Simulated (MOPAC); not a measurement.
# C2H7AlO2 (SMILES C[O][Al]([CH3])[OH]) at PM3

What is the vertical ionisation energy of C2H7AlO2 at PM3? 

The calculation is run with MOPAC 23.2.5.

6 further runs of the same task are left out: 1 that didn't finish, 5 set aside as unsound or not needed.

## (1) Starting point

C2H7AlO2 has 12 atoms, charge 0, and is taken as a singlet. SMILES: `C[O][Al]([CH3])[OH]`. Geometry: optimised at PM3. This is one conformer, not always the lowest.

Bond lengths: C1–O2 1.379 Å, O2–Al3 1.737 Å, Al3–C4 1.901 Å, Al3–O5 1.727 Å, C1–H6 1.099 Å, C1–H7 1.101 Å, C1–H8 1.099 Å, C4–H9 1.093 Å, C4–H10 1.092 Å, C4–H11 1.093 Å, O5–H12 0.940 Å. Some angles: C1–O2–Al3 112.7°, O2–Al3–C4 126.2°, O2–Al3–O5 116.0°, C4–Al3–O5 117.8°, O2–C1–H6 108.9°, O2–C1–H7 113.1°, O2–C1–H8 108.9°, Al3–C4–H9 111.0°, Al3–C4–H10 110.9°, Al3–C4–H11 111.0°.

## (2) Vibrational wavenumbers at PM3

run.mop reads:

```
PM3 FORCE THERMO SINGLET THREADS=1 AUX(PRECISION=6)
frequencies of C2H7AlO2
C[O][Al]([CH3])[OH]
C     -1.313804 +1    -0.318756 +1     1.310467 +1
O     -0.196407 +1     0.485525 +1     1.387875 +1
Al     0.747657 +1     0.465849 +1    -0.070443 +1
C      0.358498 +1    -0.524861 +1    -1.645802 +1
O      2.169691 +1     1.445221 +1    -0.065211 +1
H     -2.207646 +1     0.295787 +1     1.486589 +1
H     -1.415475 +1    -0.825134 +1     0.338126 +1
H     -1.262321 +1    -1.078133 +1     2.103129 +1
H     -0.619474 +1    -0.250851 +1    -2.050305 +1
H      1.108480 +1    -0.339233 +1    -2.417190 +1
H      0.342994 +1    -1.598344 +1    -1.439074 +1
H      2.447098 +1     1.970121 +1     0.664138 +1
```

Run with:

```bash
$ mopac run.mop
```

run.out:

```text
MOPAC v23.2.5
PM3 CALCULATION RESULTS
[...]
           Empirical Formula: C2 H7 O2 Al  =    12 atoms
      MOLECULAR POINT GROUP   :   Cs
[...]
 DIPOLE           X         Y         Z       TOTAL
 POINT-CHG.    -0.948     0.362     0.001     1.015
 HYBRID        -0.043    -0.239    -0.001     0.243
 SUM           -0.991     0.124    -0.000     0.999
          GRADIENT NORM =   0.11883
[...]
         ENERGY IS NOT MEANINGFULL. ZERO POINT ENERGY PRINTED
[...]
 FREQUENCY          -186.53         C  4 -- H 11         +33.5% (-99.9%)      0.0%
[...]
 FREQUENCY          -113.09         C  1 -- H  6         +32.4% (-99.9%)      0.0%
[...]
 FREQUENCY          3149.60         C  4 -- H  9         +49.2% ( 72.1%)     97.1%
[...]
 FREQUENCY          3160.60         C  4 -- H 10         +61.2% ( 80.4%)     99.2%
[...]
 FREQUENCY          3250.71         C  4 -- H 10         +38.1% ( 59.3%)     97.5%
[...]
 FREQUENCY          3992.17         O  5 -- H 12         +99.6% (100.0%)     99.9%
[...]
   TEMP. (K)   PARTITION FUNCTION   H.O.F.    ENTHALPY  HEAT CAPACITY ENTROPY
                                   KCAL/MOL   CAL/MOLE    CAL/K/MOL  CAL/K/MOL
 298.00  VIB.     0.7620D+02                  3065.5197    19.1997    18.8983
         ROT.     0.1539D+06                   888.2803     2.9808    26.7158
         INT.     0.1173D+08                  3953.8000    22.1805    45.6141
         TRA.     0.8262D+27                  1480.4672     4.9680    39.4036
         TOT.                     -152.681    5434.2671    27.1485    85.0177
 200.00  VIB.     0.1334D+02                  1446.4387    13.8741    12.3805
         ROT.     0.8460D+05                   596.1613     2.9808    25.5271
[...]
           FORCE CONSTANT IN CARTESIAN COORDINATES (Millidynes/A)
    ATOM   CHEMICAL       X               Y               Z
   NUMBER   SYMBOL  FORCE CONSTANT  FORCE CONSTANT  FORCE CONSTANT
      1       C       10.021278        8.646064        8.007296
      2       O        7.732152        5.060050        0.579081
      3      Al        8.274506        6.594374        0.758582
      4       C        6.783403        5.464660        7.312590
      5       O        8.516543        5.849279        0.228212
      6       H        1.063225        1.722365        3.688018
      7       H        1.572399        4.486053        0.618694
      8       H        1.064410        1.722275        3.686924
      9       H        2.350265        0.658770        3.886488
     10       H        2.549867        3.797823        0.660293
[...]
 * JOB ENDED NORMALLY *
[...]
```

Run time: 0.16 s. Hardware: 1 thread of Intel Xeon 6975P-C (Granite Rapids), shared host.

## (3) The doublet cation: a single-point energy at PM3

mol.mop reads:

```
PM3 DOUBLET 1SCF DISP CHARGE=1 AUX(PRECISION=6) THREADS=1


C     -1.313804 +1    -0.318756 +1     1.310467 +1
O     -0.196407 +1     0.485525 +1     1.387875 +1
Al     0.747657 +1     0.465849 +1    -0.070443 +1
C      0.358498 +1    -0.524861 +1    -1.645802 +1
O      2.169691 +1     1.445221 +1    -0.065211 +1
H     -2.207646 +1     0.295787 +1     1.486589 +1
H     -1.415475 +1    -0.825134 +1     0.338126 +1
H     -1.262321 +1    -1.078133 +1     2.103129 +1
H     -0.619474 +1    -0.250851 +1    -2.050305 +1
H      1.108480 +1    -0.339233 +1    -2.417190 +1
H      0.342994 +1    -1.598344 +1    -1.439074 +1
H      2.447098 +1     1.970121 +1     0.664138 +1
```

Run with:

```bash
$ mopac mol.mop
```

mol.out:

```text
MOPAC v23.2.5
PM3 CALCULATION RESULTS
[...]
           Empirical Formula: C2 H7 O2 Al  =    12 atoms
      MOLECULAR POINT GROUP   :   Cs
[...]
     SCF FIELD WAS ACHIEVED
[...]
                              SUM =         75.10689 KCAL/MOL = FINAL HEAT OF FORMATION
          TOTAL ENERGY            =       -975.51425 EV
          ELECTRONIC ENERGY       =      -2993.17347 EV
          CORE-CORE REPULSION     =       2017.65922 EV
          COSMO AREA              =        128.95 SQUARE ANGSTROMS
          COSMO VOLUME            =        117.90 CUBIC ANGSTROMS
          IONIZATION POTENTIAL    =         15.696777 EV
          ALPHA SOMO LUMO (EV)    =        -16.601 -5.599
          BETA  SOMO LUMO (EV)    =        -15.697 -9.282
          NO. OF ALPHA ELECTRONS  =         15
          NO. OF BETA  ELECTRONS  =         14
          MOLECULAR WEIGHT        =         90.0576         POINT GROUP:  Cs
[...]
                             CARTESIAN COORDINATES
   1    C       -1.313804000    -0.318756000     1.310467000
   2    O       -0.196407000     0.485525000     1.387875000
   3   Al        0.747657000     0.465849000    -0.070443000
   4    C        0.358498000    -0.524861000    -1.645802000
   5    O        2.169691000     1.445221000    -0.065211000
   6    H       -2.207646000     0.295787000     1.486589000
   7    H       -1.415475000    -0.825134000     0.338126000
   8    H       -1.262321000    -1.078133000     2.103129000
   9    H       -0.619474000    -0.250851000    -2.050305000
  10    H        1.108480000    -0.339233000    -2.417190000
  11    H        0.342994000    -1.598344000    -1.439074000
  12    H        2.447098000     1.970121000     0.664138000
[...]
              NET ATOMIC CHARGES AND DIPOLE CONTRIBUTIONS
  ATOM NO.   TYPE          CHARGE      No. of ELECS.   s-Pop       p-Pop
    1          C           0.052004        3.9480     1.13174     2.81626
    2          O          -0.182152        6.1822     1.80669     4.37546
    3         Al           0.992662        2.0073     0.76917     1.23817
    4          C          -0.149597        4.1496     1.19654     2.95306
    5          O          -0.483432        6.4834     1.74870     4.73473
    6          H           0.082256        0.9177     0.91774
    7          H           0.099617        0.9004     0.90038
    8          H           0.080914        0.9191     0.91909
    9          H           0.074729        0.9253     0.92527
   10          H           0.101616        0.8984     0.89838
   11          H           0.075379        0.9246     0.92462
   12          H           0.256004        0.7440     0.74400
 DIPOLE           X         Y         Z       TOTAL
 POINT-CHG.    -2.537    -2.050    -0.684     3.333
 HYBRID         0.303     0.371     0.350     0.593
 SUM           -2.234    -1.679    -0.334     2.815
[...]
                    (S**2)  =    0.923590
[...]
 * JOB ENDED NORMALLY *
[...]
```

Run time: 0.04 s. Hardware: 1 thread of Intel Xeon 6975P-C (Granite Rapids), shared host.

## (4) Results

Level: PM3.

```
                                          quantity                  value
                     run 2, PM3: heat of formation        -152.7 kcal/mol
            run 2, PM3: lowest harmonic wavenumber  187i cm⁻¹ (imaginary)
           run 2, PM3: highest harmonic wavenumber              3992 cm⁻¹
                      doublet cation: total energy           -35.84949 Eh
        doublet cation: HOMO energy (over α and β)              -15.70 eV
        doublet cation: LUMO energy (over α and β)               -9.28 eV
                 doublet cation: heat of formation          75.1 kcal/mol
                              doublet cation: ⟨S²⟩                  0.924
vertical ionisation energy (to the doublet cation)               9.878 eV
```

What this shows: Removing an electron at fixed nuclei costs 9.88 eV (228 kcal/mol). 2 modes are imaginary (lowest 187i cm⁻¹): a higher-order saddle point. ⟨S²⟩ (doublet cation) is 0.92 where a pure doublet has 0.75: the reference is spin-contaminated.
